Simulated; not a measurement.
**PBE/def2-SVP (core potential) run of C2H6FIn (SMILES C[CH](F)[InH2])**

What is the electronic atomisation energy of C2H6FIn at PBE/def2-SVP (core potential)? 

Program for the calculation: unnamed code.

65 further runs of the same task are left out: 65 set aside as unsound or not needed.

### Step 1. The molecule

The species is C2H6FIn (10 atoms), meant as a singlet with charge 0. As SMILES, `C[CH](F)[InH2]`. The coordinates come from a PBE0-D4/def2-TZVP relaxation.

Bond lengths: C1–C2 1.503 Å, C2–F3 1.414 Å, C2–In4 2.197 Å, C1–H5 1.095 Å, C1–H6 1.092 Å, C1–H7 1.094 Å, C2–H8 1.094 Å, In4–H9 1.729 Å, In4–H10 1.726 Å. Some angles: C1–C2–F3 108.7°, C1–C2–In4 116.7°, F3–C2–In4 102.3°, C1–C2–H8 110.5°, F3–C2–H8 105.8°, In4–C2–H8 111.9°, C2–C1–H5 111.0°, C2–C1–H6 111.9°, C2–C1–H7 109.8°, C2–In4–H9 117.1°.

### Step 2. A single-point energy at PBE/def2-SVP (core potential)

Contents of job.yaml:

```yaml
crystal:
  periodic: [false, false, false]
  atoms:
    - symbol: C
      position_ang: [-0.140800, 1.253600, -0.575200]
    - symbol: C
      position_ang: [0.633800, 0.180000, 0.137200]
    - symbol: F
      position_ang: [0.870200, 0.597100, 1.467800]
    - symbol: In
      position_ang: [-0.385200, -1.745500, 0.423800]
    - symbol: H
      position_ang: [0.391300, 2.210500, -0.541500]
    - symbol: H
      position_ang: [-1.131900, 1.397600, -0.139100]
    - symbol: H
      position_ang: [-0.271900, 0.979300, -1.626600]
    - symbol: H
      position_ang: [1.621200, 0.055100, -0.315800]
    - symbol: H
      position_ang: [-2.079900, -1.696200, 0.762700]
    - symbol: H
      position_ang: [0.493100, -3.231500, 0.406600]
basis:
  gaussian: {orbitals: def2-SVP}
hamiltonian: {xc: {name: PBE}}
accuracy: high
output: {orbitals: {seedname: orbitals}}
```

The run is started by

```sh
dft run job.yaml --threads 1 --pin off --max-ram 3480MiB --events-out events.jsonl --progress --plain --runs-dir runs
```

Log:

```text
Warning: RAYON_NUM_THREADS=1 ignored (pool sized by the plan → 1); use --threads N
Functional definition: PBE
  name "PBE"
  parameter kappa = 0.804
  parameter beta = 0.06672455060314922
  exchange = pbe_x(kappa = kappa, mu = beta*pi^2/3)
  correlation = pbe_c(beta = beta)
2448 factors; integrals over basis functions are off by at most 3.5e-9 eV
mean field evaluation 1: about -10043.4135 eV, gradient 5.6e1 eV
mean field evaluation 2: about -9988.0803 eV, gradient 1.3e2 eV
mean field evaluation 4: about -10051.3799 eV, gradient 1.1e1 eV
mean field evaluation 8: about -10051.6792 eV, gradient 5.2e-1 eV
mean field evaluation 16: about -10051.6801 eV, gradient 3.5e-5 eV
mean field -10051.68005823 eV, -369.3924288665 hartree, gradient 2.3e-8 eV, S^2 0.000000; 0 other end points of the search recorded, 0 dependent functions left out
reference -10051.68006287 eV, -369.3924290371 hartree; 24, 24 occupied and 74, 74 virtual orbitals, 2448 factors
Total energy: -10051.68006287 eV, -369.3924290371 hartree
```

It took 7.8 s on 1 thread of Arm Neoverse V2, shared host; peak memory 0.29 GiB.

### Step 3. The C atom, same level

Contents of molecule.yaml:

```yaml
crystal:
  periodic: [false, false, false]
  atoms:
    - {symbol: C, position_ang: [0.000000, 0.000000, 0.000000]}
basis:
  gaussian:
    orbitals: def2-SVP
total_charge: 0
magnetization:
  spin_polarized: true
  initial_magnetization: 2
hamiltonian:
  xc: {name: PBE}
accuracy: high
```

Run the same way, it converges to -37.75124 Eh (log not shown).

### Step 4. The F atom

Contents of molecule.yaml:

```yaml
crystal:
  periodic: [false, false, false]
  atoms:
    - {symbol: F, position_ang: [0.000000, 0.000000, 0.000000]}
basis:
  gaussian:
    orbitals: def2-SVP
magnetization:
  spin_polarized: true
  initial_magnetization: 1
hamiltonian:
  xc: {name: PBE}
accuracy: high
```

Run the same way, it converges to -99.53976 Eh (log not shown).

### Step 5. The H atom

Contents of molecule.yaml:

```yaml
crystal:
  periodic: [false, false, false]
  atoms:
    - {symbol: H, position_ang: [0.000000, 0.000000, 0.000000]}
basis:
  gaussian: {orbitals: def2-SVP}
magnetization: {spin_polarized: true, initial_magnetization: 1}
hamiltonian: {xc: {name: PBE}}
accuracy: high
```

The run is started by

```sh
dft run molecule.yaml --threads 1 --pin off --max-ram 3480MiB --events-out events.jsonl --progress --plain --runs-dir runs
```

Log:

```text
Warning: RAYON_NUM_THREADS=1 ignored (pool sized by the plan → 1); use --threads N
Functional definition: PBE
  name "PBE"
  parameter kappa = 0.804
  parameter beta = 0.06672455060314922
  exchange = pbe_x(kappa = kappa, mu = beta*pi^2/3)
  correlation = pbe_c(beta = beta)
15 factors; integrals over basis functions are off by at most 8.9e-10 eV
mean field evaluation 1: about -13.5665 eV, gradient 4.0e-1 eV
mean field evaluation 2: about -13.5663 eV, gradient 4.0e-1 eV
mean field evaluation 4: about -13.5684 eV, gradient 5.7e-6 eV
mean field evaluation 8: about -13.5684 eV, gradient 2.0e-10 eV
mean field -13.56839668 eV, -0.4986293811 hartree, gradient 1.3e-10 eV, S^2 0.750000; 0 other end points of the search recorded, 0 dependent functions left out
reference -13.56839849 eV, -0.4986294476 hartree; 1, 0 occupied and 4, 5 virtual orbitals, 15 factors
Total energy: -13.56839849 eV, -0.4986294476 hartree
```

Run time: 0.1 s. Hardware: 1 thread of Arm Neoverse V2, shared host.

### Step 6. The In atom

Contents of input.yaml:

```yaml
crystal:
  periodic: [false, false, false]
  atoms:
    - {symbol: In, position_ang: [0.000000, 0.000000, 0.000000]}
basis:
  gaussian:
    orbitals: def2-SVP
magnetization:
  spin_polarized: true
  initial_magnetization: 1
hamiltonian:
  xc: pbe
accuracy: high
```

The run is started by

```sh
dft run input.yaml --threads 1 --pin off --max-ram 3480MiB --events-out events.jsonl --progress --plain --runs-dir runs
```

Log:

```text
Warning: RAYON_NUM_THREADS=1 ignored (pool sized by the plan → 1); use --threads N
Functional definition: PBE
  name "PBE"
  parameter kappa = 0.804
  parameter beta = 0.06672455060314922
  exchange = pbe_x(kappa = kappa, mu = beta*pi^2/3)
  correlation = pbe_c(beta = beta)
230 factors; integrals over basis functions are off by at most 1.2e-9 eV
mean field evaluation 1: about -5173.1758 eV, gradient 2.5e0 eV
mean field evaluation 2: about -5173.2089 eV, gradient 9.6e-1 eV
mean field evaluation 4: about -5173.2097 eV, gradient 2.3e-1 eV
mean field evaluation 8: about -5173.2099 eV, gradient 2.8e-5 eV
mean field evaluation 16: about -5173.2141 eV, gradient 2.7e-2 eV
mean field evaluation 32: about -5173.0247 eV, gradient 4.3e0 eV
mean field -5173.20994561 eV, -190.1119589734 hartree, gradient 4.7e-8 eV, S^2 0.751565; 2 other end points of the search recorded, 0 dependent functions left out
reference -5173.20994783 eV, -190.1119590552 hartree; 11, 10 occupied and 15, 16 virtual orbitals, 230 factors
Total energy: -5173.20994783 eV, -190.1119590552 hartree
```

Wall time 1.6 s (1 thread of Arm Neoverse V2, shared host); peak memory 0.1 GiB.

### Step 7. Summary of results

At PBE/def2-SVP (core potential):

| quantity | value |
| --- | --- |
| molecule: total energy | -369.39243 Eh |
| molecule: HOMO energy | -5.70 eV |
| molecule: LUMO energy | -2.45 eV |
| molecule: HOMO–LUMO gap | 3.25 eV |
| C atom: total energy | -37.75124 Eh |
| C atom: ⟨S²⟩ | 2.002 |
| F atom: total energy | -99.53976 Eh |
| F atom: ⟨S²⟩ | 0.751 |
| H atom: total energy | -0.49863 Eh |
| H atom: ⟨S²⟩ | 0.750 |
| In atom: total energy | -190.11196 Eh |
| In atom: ⟨S²⟩ | 0.752 |
| electronic atomisation energy | 33.918 eV |

In words: Taking the molecule apart into free atoms costs 33.92 eV (3273 kJ/mol), before zero-point energy and without spin-orbit coupling.
